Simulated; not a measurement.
# BaCd: the cost of one run

Program: an electronic-structure code. Level of theory: DFT PBE, scalar-relativistic, plane waves, PAW. These are calculated values, not measurements.

5 further runs of the same task are left out: 2 for a known fault of the program, 2 that didn't finish, 1 set aside as unsound or not needed.

**1. The structure to begin with**

The structure is cubic, space group Pm-3m (No. 221). The conventional cell has a = 4.252 Å, b = 4.252 Å, c = 4.252 Å, α = 90.00°, β = 90.00°, γ = 90.00°. Around Ba (site symmetry m-3m) lie 8 Cd at 3.68 Å. Around Cd (site symmetry m-3m) lie 8 Ba at 3.68 Å.

As a file:

```
CELL_PARAMETERS angstrom
4.25197 0.00000 0.00000
0.00000 4.25197 0.00000
0.00000 0.00000 4.25197
ATOMIC_POSITIONS crystal
Ba 0.00000 0.00000 0.00000
Cd 0.50000 0.50000 0.50000
```

The structure comes from the Materials Project (structure only).

**2. Random moves and strain, cell strained**

What differs from the listed cell: strain xx, yy, zz, yz, xz, xy = +4.4, +4.4, +3.2, -3.0, -0.8, +0.6 %; atoms moved by 0.06 Å root mean square, at most 0.06 Å.

File input.yaml:

```yaml
crystal:
  lattice:
    - [4.4391452691, 0.0262346759, -0.0321023992]
    - [0.0262346759, 4.4370192824, -0.127559202]
    - [-0.0321023992, -0.127559202, 4.3885467856]
  atoms:
    - { symbol: Ba, position: [0.0092827486, -0.0054021975, 0.0091533969] }
    - { symbol: Cd, position: [0.4907172514, 0.5054021975, 0.4908466031] }
basis:
  ecutwfc: 420
kpoints:
  mp_grid: { grid: [8, 8, 8] }
hamiltonian:
  xc: pbe
scf:
  occupations: { method: gaussian, width: 0.1 }
output:
  forces: true
  stress: true
  eigenvalues: true
```

On the command line:

```sh
> dft run input.yaml --threads 1 --pin off --max-ram 1331MiB --backend cpu --events-out ev --progress --plain --runs-dir out
```

**Question.** How long does this run take on 1 thread of an x86-64 CPU, shared host, and how much memory does it need?

About 18 s, with a peak of 0.72 GiB.
